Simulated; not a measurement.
# ZnS: the cost of one run

Computed with an electronic-structure code (reference: DFT PBE, plane waves, PAW, scalar-relativistic, no spin polarisation, unless a step's input says otherwise).

### Step 1. The starting structure

It takes space group F-43m (No. 216, cubic). Conventional cell: a = 5.413 Å, b = 5.413 Å, c = 5.413 Å, α = 90.00°, β = 90.00°, γ = 90.00°. S (site symmetry -43m) has 4 Zn at 2.34 Å as nearest neighbours. Around Zn (site symmetry -43m) lie 4 S at 2.34 Å.

As a file:

```cif
data_structure
_symmetry_space_group_name_H-M 'P 1'
_symmetry_Int_Tables_number 1
_cell_length_a 3.8276
_cell_length_b 3.8276
_cell_length_c 3.8276
_cell_angle_alpha 60.000
_cell_angle_beta 60.000
_cell_angle_gamma 60.000
_cell_volume 39.65
loop_
_atom_site_label
_atom_site_type_symbol
_atom_site_fract_x
_atom_site_fract_y
_atom_site_fract_z
_atom_site_occupancy
S1 S 0.00000 0.00000 0.00000 1
Zn1 Zn 0.25000 0.25000 0.25000 1
```

### Step 2. Reference

The input, input.yaml:

```yaml
crystal:
  lattice:
    - [0.0, 2.706546, 2.706546]
    - [2.706546, 0.0, 2.706546]
    - [2.706546, 2.706546, 0.0]
  atoms:
    - { symbol: S, position: [0.0, 0.0, 0.0] }
    - { symbol: Zn, position: [0.25, 0.25, 0.25] }
  symmetry: { tolerance: 0.0003 }
kpoints:
  mp_grid: { grid: [6, 6, 6], shift: [0, 0, 0] }
magnetization:
  spin_polarized: false
scf:
  occupations: { method: fermi_dirac }
hamiltonian:
  pseudopotentials: { kind: paw }
  xc: pbe
basis:
  ecutwfc: 420
output:
  forces: true
  stress: true
  eigenvalues: true
relax:
  max_steps: 40
  cell: {}
```

Started as:

```
$ dft run input.yaml --threads 1 --pin off --max-ram 2560MiB --backend cpu --events-out ev --progress --plain --runs-dir out
```

What time and memory should one allow on 1 thread of Intel Xeon 6975P-C (Granite Rapids), shared host?

About 4.2 s, with a peak of 0.34 GiB.
